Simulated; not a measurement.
# Yttrium, beta-Sn type under revPBE: structure, energy and stiffness, part 2 of 2

What does revPBE give for yttrium in the beta-Sn type structure? We relax it, solve it on a dense k-mesh, then scale the cell to 7 volumes from 88 to 112 % of the relaxed one and try a fit of the equation of state. Spin polarisation is left out. The k-meshes are 10×10×7 for the relaxation; 18×18×9 for the dense run; 13×13×6 for the volumes.

DFT, revPBE, plane waves (420 eV) with PAW, scalar-relativistic. The steps go on from the part before.

## 3. Dense single point

File input.yaml:

```yaml
crystal:
  lattice:
    - [-2.4814782791, 2.0335407734, 1.8156132341]
    - [2.0335407734, -2.4814782791, 1.8156132341]
    - [4.455817365, 4.455817365, -2.6360115961]
  atoms:
    - { symbol: "Y", position: [0.9583425147, 0.0416574853, 1.0] }
    - { symbol: "Y", position: [0.7916574853, 0.2083425147, 0.5] }
hamiltonian:
  xc: revpbe
  pseudopotentials:
    kind: paw
    paw:
      "Y": "pseudopotentials/Y.paw"
basis:
  ecutwfc: 420
  fft_grid_basis: typed
kpoints:
  mp_grid: { grid: [18, 18, 9], shift: [0, 0, 0] }
magnetization:
  spin_polarized: false
scf:
  occupations: { method: fermi_dirac, width: 0.1 }
```

Standard output, shortened:

```text
Warning: RAYON_NUM_THREADS=2 ignored (pool sized by the plan → 2); use --threads N
[...]
Pseudopotentials: kind: paw
Pseudopotential: Y, paw, valence charge 11, recommended cutoff 420 eV (normal), <dir>
Functional definition: revPBE
[...]
Crystal: 2 atoms, lattice volume = 67.722 Å³
Basis set: ecut = 420 eV, 1339 PW (Γ)
Bands: 15, of which v1, the nominal top of the filled ones, is band 11 counted from 1 (10 counted from 0)
Symmetry: 4 space group operations
Space group: C2/c (ITA 15), of the structure as read, at distance tolerance 4.1e-5 Å
k-points: 775 of 2916
[...]
SCF iter   1: F=—  HF=-7707.078745 eV  |F-HF|=—  |Δ(HF+E_count)|=         —  Δρ=2.18e-3  dr2=2.22e-3  ethr=1.77e-3  ⟨swp⟩=4.2  Hψ=50450  notcnv=0
[...]
SCF iter   6: F=-7707.081088 eV  HF=-7707.081088 eV  |F-HF|=5.09e-9  |Δ(HF+E_count)|=   1.98e-9  Δρ=4.08e-6  dr2=9.10e-9  ethr=3.13e-10  ⟨swp⟩=1.0  Hψ=34146  notcnv=0
[...]
SCF converged after 6 iterations
Free energy (F): -7707.081088 eV
[...]
E sigma→0 (E₀):  -7707.018978 eV
Entropy (-TS):   -0.124218 eV (-62.109 meV/atom)
Fermi energy:    9.062551 eV
[...]
```

It took 16 s on 2 threads of Arm Neoverse V1, shared host; peak memory 0.82 GiB.

## 4. The cell scaled to 88 % of its volume

File input.yaml:

```yaml
crystal:
  lattice:
    - [-2.3779608602, 1.9487095284, 1.7398730606]
    - [1.9487095284, -2.3779608602, 1.7398730606]
    - [4.2699383604, 4.2699383604, -2.526047661]
  atoms:
    - { symbol: "Y", position: [0.9583425147, 0.0416574853, 1.0] }
    - { symbol: "Y", position: [0.7916574853, 0.2083425147, 0.5] }
hamiltonian:
  xc: revpbe
  pseudopotentials:
    kind: paw
    paw:
      "Y": "pseudopotentials/Y.paw"
basis:
  ecutwfc: 420
  fft_grid_basis: typed
kpoints:
  mp_grid: { grid: [13, 13, 6], shift: [0, 0, 0] }
magnetization:
  spin_polarized: false
scf:
  occupations: { method: fermi_dirac, width: 0.1 }
  lower_state_search: "off"
output:
  stress: true
  write_density: true
  write_potential: true
  elf: true
  volumetric_format: npy
```

Standard output, shortened:

```text
Warning: RAYON_NUM_THREADS=2 ignored (pool sized by the plan → 2); use --threads N
[...]
[... 3 set-up lines as earlier in the session ...]
[...]
Crystal: 2 atoms, lattice volume = 59.596 Å³
Basis set: ecut = 420 eV, 1141 PW (Γ)
Bands: 15, of which v1, the nominal top of the filled ones, is band 11 counted from 1 (10 counted from 0)
[... 1 set-up line as earlier in the session ...]
Space group: C2/c (ITA 15), of the structure as read, at distance tolerance 3.9e-5 Å
k-points: 280 of 1014
[...]
SCF iter   1: F=—  HF=-7706.940960 eV  |F-HF|=—  |Δ(HF+E_count)|=         —  Δρ=2.12e-3  dr2=2.38e-3  ethr=1.77e-3  ⟨swp⟩=4.4  Hψ=18445  notcnv=0
[...]
SCF iter   6: F=-7706.942035 eV  HF=-7706.942035 eV  |F-HF|=2.52e-8  |Δ(HF+E_count)|=   1.14e-7  Δρ=9.92e-6  dr2=4.13e-8  ethr=4.55e-10  ⟨swp⟩=8.0  Hψ=26381  notcnv=0
[...]
SCF converged after 6 iterations
Free energy (F): -7706.942035 eV
[...]
E sigma→0 (E₀):  -7706.885258 eV
Entropy (-TS):   -0.113554 eV (-56.777 meV/atom)
Fermi energy:    10.549480 eV
[...]
--- Stress (GPa, compression-positive) ---
        5.977114       0.065545      -0.004055
        0.065545       5.977114      -0.004055
       -0.004055      -0.004055       5.911208
  P = ⅓ Tr σ = 5.9551 GPa (59.551 kbar)
--- Band table (eV; the first three rows and the last of 280) ---
  k-point 0: bands = ["-31.8948", "-31.7810", "-12.3238", "-11.6656", "-11.6653", "-11.5431", "-11.5429", "-11.5011", "5.7801", "8.5730", "11.7722", "12.3879", "12.3897", "12.7747", "13.0878"]
[...]
```

It took 8.8 s on 2 threads of Arm Neoverse V1, shared host; peak memory 0.47 GiB.

Density in a lattice plane of the grid's cell (edges 3.53 and 6.55 Å, at 0.042 of the third edge), which holds Y.

Ten even steps from ' ' (0.09 e/Å³) to '@' (3.60 e/Å³):
```
@@**::          ..==@@@@
++::              --++**
..                  ....
                        
                        
                        
                        
                ......  
              ::====--..
            ::++%%%%++::
          ..--##@@%%++::
          ..--**##++::  
            ..::--::    
                        
                        
                        
....                  ..
**++::..            ::++
@@%%==..          ::**@@
@@@@==..        ..==@@@@
```
Columns run along the first of these edges and rows up along the second, over one cell in 12 and 20 even steps from the bottom left corner. Atoms in the plane (fractional): Y at (0.96, 1.00).

ELF in the same plane.

Values, 12 rows by 6 columns:
```
0.84 0.42 0.18 0.18 0.42 0.84
0.27 0.18 0.57 0.38 0.14 0.37
0.27 0.62 0.77 0.62 0.27 0.16
0.21 0.59 0.70 0.38 0.13 0.12
0.14 0.31 0.31 0.14 0.58 0.58
0.23 0.20 0.10 0.68 0.83 0.84
0.12 0.30 0.11 0.80 0.83 0.78
0.24 0.44 0.12 0.44 0.63 0.18
0.23 0.23 0.18 0.17 0.17 0.18
0.38 0.25 0.14 0.48 0.30 0.13
0.82 0.78 0.13 0.38 0.13 0.78
0.47 0.83 0.11 0.18 0.41 0.81
```
Columns run along the first of these edges and rows up along the second, over one cell in 6 and 12 even steps from the bottom left corner. Atoms in the plane (fractional): Y at (0.96, 1.00).

Both are smooth fields of the valence electrons: close to the nuclei they are not physical.

Outside the cores ELF peaks at 0.80 between the atoms, 2.4 Å from Y.

## 5. The cell scaled to 92 % of its volume

Changes to input.yaml since step 4:

```diff
@@ -2,5 +2,5 @@
   lattice:
-    - [-2.3779608602, 1.9487095284, 1.7398730606]
-    - [1.9487095284, -2.3779608602, 1.7398730606]
-    - [4.2699383604, 4.2699383604, -2.526047661]
+    - [-2.4134580467, 1.9777990339, 1.7658451443]
+    - [1.9777990339, -2.4134580467, 1.7658451443]
+    - [4.3336781808, 4.3336781808, -2.5637554242]
   atoms:
```

Standard output, shortened:

```text
Warning: RAYON_NUM_THREADS=2 ignored (pool sized by the plan → 2); use --threads N
[...]
[... 3 set-up lines as earlier in the session ...]
[...]
Crystal: 2 atoms, lattice volume = 62.304 Å³
Basis set: ecut = 420 eV, 1201 PW (Γ)
Bands: 15, of which v1, the nominal top of the filled ones, is band 11 counted from 1 (10 counted from 0)
[... 1 set-up line as earlier in the session ...]
Space group: C2/c (ITA 15), of the structure as read, at distance tolerance 4.0e-5 Å
k-points: 280 of 1014
[...]
SCF iter   1: F=—  HF=-7707.021128 eV  |F-HF|=—  |Δ(HF+E_count)|=         —  Δρ=2.10e-3  dr2=2.15e-3  ethr=1.77e-3  ⟨swp⟩=4.4  Hψ=18349  notcnv=0
[...]
SCF iter   6: F=-7707.022675 eV  HF=-7707.022675 eV  |F-HF|=1.26e-8  |Δ(HF+E_count)|=   6.42e-8  Δρ=6.84e-6  dr2=2.08e-8  ethr=4.55e-10  ⟨swp⟩=8.0  Hψ=26151  notcnv=0
[...]
SCF converged after 6 iterations
Free energy (F): -7707.022675 eV
[...]
E sigma→0 (E₀):  -7706.964184 eV
Entropy (-TS):   -0.116982 eV (-58.491 meV/atom)
Fermi energy:    10.012252 eV
[...]
--- Stress (GPa, compression-positive) ---
        3.654713       0.027122      -0.012540
        0.027122       3.654713      -0.012540
       -0.012540      -0.012540       3.625683
  P = ⅓ Tr σ = 3.6450 GPa (36.450 kbar)
--- Band table (eV; the first three rows and the last of 280) ---
  k-point 0: bands = ["-32.5350", "-32.4408", "-12.8979", "-12.3286", "-12.3284", "-12.2215", "-12.2213", "-12.1847", "5.3002", "8.1093", "11.0760", "11.8191", "11.8209", "12.1845", "12.4799"]
[...]
```

It took 8.9 s on 2 threads of Arm Neoverse V1, shared host; peak memory 0.48 GiB.

## 6. The cell scaled to 96 % of its volume

Changes to input.yaml since step 5:

```diff
@@ -2,5 +2,5 @@
   lattice:
-    - [-2.4134580467, 1.9777990339, 1.7658451443]
-    - [1.9777990339, -2.4134580467, 1.7658451443]
-    - [4.3336781808, 4.3336781808, -2.5637554242]
+    - [-2.4479406776, 2.0060571236, 1.7910749121]
+    - [2.0060571236, -2.4479406776, 1.7910749121]
+    - [4.3955962346, 4.3955962346, -2.6003854506]
   atoms:
@@ -26,5 +26 @@
   stress: true
-  write_density: true
-  write_potential: true
-  elf: true
-  volumetric_format: npy
```

Standard output, shortened:

```text
Warning: RAYON_NUM_THREADS=2 ignored (pool sized by the plan → 2); use --threads N
[...]
[... 3 set-up lines as earlier in the session ...]
[...]
Crystal: 2 atoms, lattice volume = 65.013 Å³
Basis set: ecut = 420 eV, 1243 PW (Γ)
Bands: 15, of which v1, the nominal top of the filled ones, is band 11 counted from 1 (10 counted from 0)
[... 2 set-up lines as earlier in the session ...]
k-points: 280 of 1014
[...]
SCF iter   1: F=—  HF=-7707.065245 eV  |F-HF|=—  |Δ(HF+E_count)|=         —  Δρ=2.13e-3  dr2=2.07e-3  ethr=1.77e-3  ⟨swp⟩=4.3  Hψ=18297  notcnv=0
[...]
SCF iter   6: F=-7707.067230 eV  HF=-7707.067230 eV  |F-HF|=7.82e-9  |Δ(HF+E_count)|=   2.36e-8  Δρ=5.20e-6  dr2=1.31e-8  ethr=4.55e-10  ⟨swp⟩=3.8  Hψ=12425  notcnv=0
[...]
SCF converged after 6 iterations
Free energy (F): -7707.067230 eV
[...]
E sigma→0 (E₀):  -7707.007009 eV
Entropy (-TS):   -0.120442 eV (-60.221 meV/atom)
Fermi energy:    9.518321 eV
[...]
--- Stress (GPa, compression-positive) ---
        1.684620       0.016786      -0.014142
        0.016786       1.684620      -0.014142
       -0.014142      -0.014142       1.665467
  P = ⅓ Tr σ = 1.6782 GPa (16.782 kbar)
```

Run time: 6.4 s. Hardware: 2 threads of Arm Neoverse V1, shared host; peak memory 0.48 GiB.

## 7. The cell scaled to 100 % of its volume

Changes to input.yaml since step 6:

```diff
@@ -2,5 +2,5 @@
   lattice:
-    - [-2.4479406776, 2.0060571236, 1.7910749121]
-    - [2.0060571236, -2.4479406776, 1.7910749121]
-    - [4.3955962346, 4.3955962346, -2.6003854506]
+    - [-2.4814782791, 2.0335407734, 1.8156132341]
+    - [2.0335407734, -2.4814782791, 1.8156132341]
+    - [4.455817365, 4.455817365, -2.6360115961]
   atoms:
@@ -26 +26,5 @@
   stress: true
+  write_density: true
+  write_potential: true
+  elf: true
+  volumetric_format: npy
```

Standard output, shortened:

```text
Warning: RAYON_NUM_THREADS=2 ignored (pool sized by the plan → 2); use --threads N
[...]
[... 3 set-up lines as earlier in the session ...]
[...]
Crystal: 2 atoms, lattice volume = 67.722 Å³
Basis set: ecut = 420 eV, 1339 PW (Γ)
Bands: 15, of which v1, the nominal top of the filled ones, is band 11 counted from 1 (10 counted from 0)
[... 2 set-up lines as earlier in the session ...]
k-points: 280 of 1014
[...]
SCF iter   1: F=—  HF=-7707.078760 eV  |F-HF|=—  |Δ(HF+E_count)|=         —  Δρ=2.18e-3  dr2=2.21e-3  ethr=1.77e-3  ⟨swp⟩=4.3  Hψ=18238  notcnv=0
[...]
SCF iter   6: F=-7707.081097 eV  HF=-7707.081097 eV  |F-HF|=4.94e-9  |Δ(HF+E_count)|=   1.78e-9  Δρ=4.04e-6  dr2=8.86e-9  ethr=3.09e-10  ⟨swp⟩=5.0  Hψ=24090  notcnv=0
[...]
SCF converged after 6 iterations
Free energy (F): -7707.081097 eV
[...]
E sigma→0 (E₀):  -7707.019031 eV
Entropy (-TS):   -0.124133 eV (-62.067 meV/atom)
Fermi energy:    9.062450 eV
[...]
--- Stress (GPa, compression-positive) ---
        0.015656       0.022175      -0.011966
        0.022175       0.015656      -0.011966
       -0.011966      -0.011966      -0.008683
  P = ⅓ Tr σ = 0.0075 GPa (0.075 kbar)
--- Band table (eV; the first three rows and the last of 280) ---
  k-point 0: bands = ["-33.6972", "-33.6317", "-13.9512", "-13.5218", "-13.5217", "-13.4391", "-13.4390", "-13.4101", "4.4717", "7.2860", "9.8681", "10.7990", "10.8006", "11.1266", "11.3909"]
[...]
```

It took 9.5 s on 2 threads of Arm Neoverse V1, shared host; peak memory 0.49 GiB.

## 8. The cell scaled to 104 % of its volume

Changes to input.yaml since step 7:

```diff
@@ -2,5 +2,5 @@
   lattice:
-    - [-2.4814782791, 2.0335407734, 1.8156132341]
-    - [2.0335407734, -2.4814782791, 1.8156132341]
-    - [4.455817365, 4.455817365, -2.6360115961]
+    - [-2.5141330538, 2.0603009576, 1.8395056219]
+    - [2.0603009576, -2.5141330538, 1.8395056219]
+    - [4.514453265, 4.514453265, -2.6706999372]
   atoms:
@@ -26,5 +26 @@
   stress: true
-  write_density: true
-  write_potential: true
-  elf: true
-  volumetric_format: npy
```

Standard output, shortened:

```text
Warning: RAYON_NUM_THREADS=2 ignored (pool sized by the plan → 2); use --threads N
[...]
[... 3 set-up lines as earlier in the session ...]
[...]
Crystal: 2 atoms, lattice volume = 70.431 Å³
Basis set: ecut = 420 eV, 1387 PW (Γ)
Bands: 15, of which v1, the nominal top of the filled ones, is band 11 counted from 1 (10 counted from 0)
[... 2 set-up lines as earlier in the session ...]
k-points: 280 of 1014
[...]
SCF iter   1: F=—  HF=-7707.066267 eV  |F-HF|=—  |Δ(HF+E_count)|=         —  Δρ=2.25e-3  dr2=2.55e-3  ethr=1.77e-3  ⟨swp⟩=4.2  Hψ=18142  notcnv=0
[...]
SCF iter   6: F=-7707.068922 eV  HF=-7707.068922 eV  |F-HF|=3.92e-9  |Δ(HF+E_count)|=   2.11e-8  Δρ=3.42e-6  dr2=7.45e-9  ethr=2.12e-10  ⟨swp⟩=1.8  Hψ=13944  notcnv=0
[...]
SCF converged after 6 iterations
Free energy (F): -7707.068922 eV
[...]
E sigma→0 (E₀):  -7707.004896 eV
Entropy (-TS):   -0.128053 eV (-64.027 meV/atom)
Fermi energy:    8.640165 eV
[...]
--- Stress (GPa, compression-positive) ---
       -1.396798       0.034138      -0.008285
        0.034138      -1.396798      -0.008285
       -0.008285      -0.008285      -1.432543
  P = ⅓ Tr σ = -1.4087 GPa (-14.087 kbar)
```

Wall time 7.2 s (2 threads of Arm Neoverse V1, shared host); peak memory 0.49 GiB.

## 9. The cell scaled to 108 % of its volume

Changes to input.yaml since step 8:

```diff
@@ -2,5 +2,5 @@
   lattice:
-    - [-2.5141330538, 2.0603009576, 1.8395056219]
-    - [2.0603009576, -2.5141330538, 1.8395056219]
-    - [4.514453265, 4.514453265, -2.6706999372]
+    - [-2.5459609016, 2.0863834855, 1.8627929753]
+    - [2.0863834855, -2.5459609016, 1.8627929753]
+    - [4.5716043101, 4.5716043101, -2.7045098547]
   atoms:
```

Standard output, shortened:

```text
Warning: RAYON_NUM_THREADS=2 ignored (pool sized by the plan → 2); use --threads N
[...]
[... 3 set-up lines as earlier in the session ...]
[...]
Crystal: 2 atoms, lattice volume = 73.140 Å³
Basis set: ecut = 420 eV, 1435 PW (Γ)
Bands: 15, of which v1, the nominal top of the filled ones, is band 11 counted from 1 (10 counted from 0)
[... 1 set-up line as earlier in the session ...]
Space group: C2/c (ITA 15), of the structure as read, at distance tolerance 4.2e-5 Å
k-points: 280 of 1014
[...]
SCF iter   1: F=—  HF=-7707.031793 eV  |F-HF|=—  |Δ(HF+E_count)|=         —  Δρ=2.33e-3  dr2=3.04e-3  ethr=1.77e-3  ⟨swp⟩=4.2  Hψ=18037  notcnv=0
[...]
SCF iter   6: F=-7707.034688 eV  HF=-7707.034688 eV  |F-HF|=3.41e-9  |Δ(HF+E_count)|=   3.62e-8  Δρ=3.00e-6  dr2=6.98e-9  ethr=1.79e-10  ⟨swp⟩=1.8  Hψ=13739  notcnv=0
[...]
SCF converged after 6 iterations
Free energy (F): -7707.034688 eV
[...]
E sigma→0 (E₀):  -7706.968625 eV
Entropy (-TS):   -0.132127 eV (-66.064 meV/atom)
Fermi energy:    8.247734 eV
[...]
--- Stress (GPa, compression-positive) ---
       -2.591412       0.047377      -0.004384
        0.047377      -2.591412      -0.004384
       -0.004384      -0.004384      -2.639600
  P = ⅓ Tr σ = -2.6075 GPa (-26.075 kbar)
```

Wall time 7.3 s (2 threads of Arm Neoverse V1, shared host); peak memory 0.5 GiB.

## 10. The cell scaled to 112 % of its volume

Changes to input.yaml since step 9:

```diff
@@ -2,5 +2,5 @@
   lattice:
-    - [-2.5459609016, 2.0863834855, 1.8627929753]
-    - [2.0863834855, -2.5459609016, 1.8627929753]
-    - [4.5716043101, 4.5716043101, -2.7045098547]
+    - [-2.5770122656, 2.1118296944, 1.8855122019]
+    - [2.1118296944, -2.5770122656, 1.8855122019]
+    - [4.6273610773, 4.6273610773, -2.7374949331]
   atoms:
```

Standard output, shortened:

```text
Warning: RAYON_NUM_THREADS=2 ignored (pool sized by the plan → 2); use --threads N
[...]
[... 3 set-up lines as earlier in the session ...]
[...]
Crystal: 2 atoms, lattice volume = 75.849 Å³
Basis set: ecut = 420 eV, 1459 PW (Γ)
Bands: 15, of which v1, the nominal top of the filled ones, is band 11 counted from 1 (10 counted from 0)
[... 2 set-up lines as earlier in the session ...]
k-points: 280 of 1014
[...]
SCF iter   1: F=—  HF=-7706.978748 eV  |F-HF|=—  |Δ(HF+E_count)|=         —  Δρ=2.39e-3  dr2=3.62e-3  ethr=1.77e-3  ⟨swp⟩=4.2  Hψ=17975  notcnv=0
[...]
SCF iter   6: F=-7706.981797 eV  HF=-7706.981797 eV  |F-HF|=3.40e-9  |Δ(HF+E_count)|=   5.09e-8  Δρ=2.78e-6  dr2=7.28e-9  ethr=1.98e-10  ⟨swp⟩=1.8  Hψ=13617  notcnv=0
[...]
SCF converged after 6 iterations
Free energy (F): -7706.981797 eV
[...]
E sigma→0 (E₀):  -7706.913659 eV
Entropy (-TS):   -0.136277 eV (-68.139 meV/atom)
Fermi energy:    7.882029 eV
[...]
--- Stress (GPa, compression-positive) ---
       -3.600894       0.059090      -0.000860
        0.059090      -3.600894      -0.000860
       -0.000860      -0.000860      -3.660025
  P = ⅓ Tr σ = -3.6206 GPa (-36.206 kbar)
```

Wall time 7.5 s (2 threads of Arm Neoverse V1, shared host); peak memory 0.51 GiB.

## 11. Fitting the volumes

All volumes keep the relaxed shape and fractional coordinates.

```
V (Å³/atom)  E − E₀ (meV/atom)  P from the stress (GPa)  P from the fit (GPa)
     29.798               66.9                     5.96                  5.87
     31.152               27.4                     3.65                  3.54
     32.507                6.0                     1.68                  1.57
     33.861                0.0                     0.01                 -0.10
     35.216                7.1                    -1.41                 -1.52
     36.570               25.2                    -2.61                 -2.73
     37.924               52.7                    -3.62                 -3.75
```

A third-order Birch-Murnaghan fit gives V₀ = 33.770 Å³/atom, B₀ = 39 GPa and B₀′ = 3.1; it misses no point by more than 0.03 meV/atom.

Fit and stress differ a little: one follows E(σ → 0), the other the smeared free energy.

## 12. What came out

This closing draws on all 2 parts.

| quantity | value |
| --- | --- |
| space group (spins left aside) | C2/c (No. 15) |
| conventional cell | a = 3.686 Å, b = 6.385 Å, c = 5.755 Å, β = 90.06° |
| volume | 33.861 Å³/atom |
| shortest distance | 3.577 Å |
| gap on the mesh | none (levels filled in part) |
| V₀, B₀, B₀′ | 33.770 Å³/atom, 39 GPa, 3.1 |

**Reading.** The relaxation shrank the cell by 2.3 % in volume. What began as beta-Sn type has relaxed into hcp. What follows belongs to that structure, not to the type named at the start. The mesh has less symmetry than the lattice, which may have let the distortion in. No gap shows: it is a metal or semimetal at this level. B₀ comes out at 39 GPa; letting shape and positions relax at each volume could only lower it.
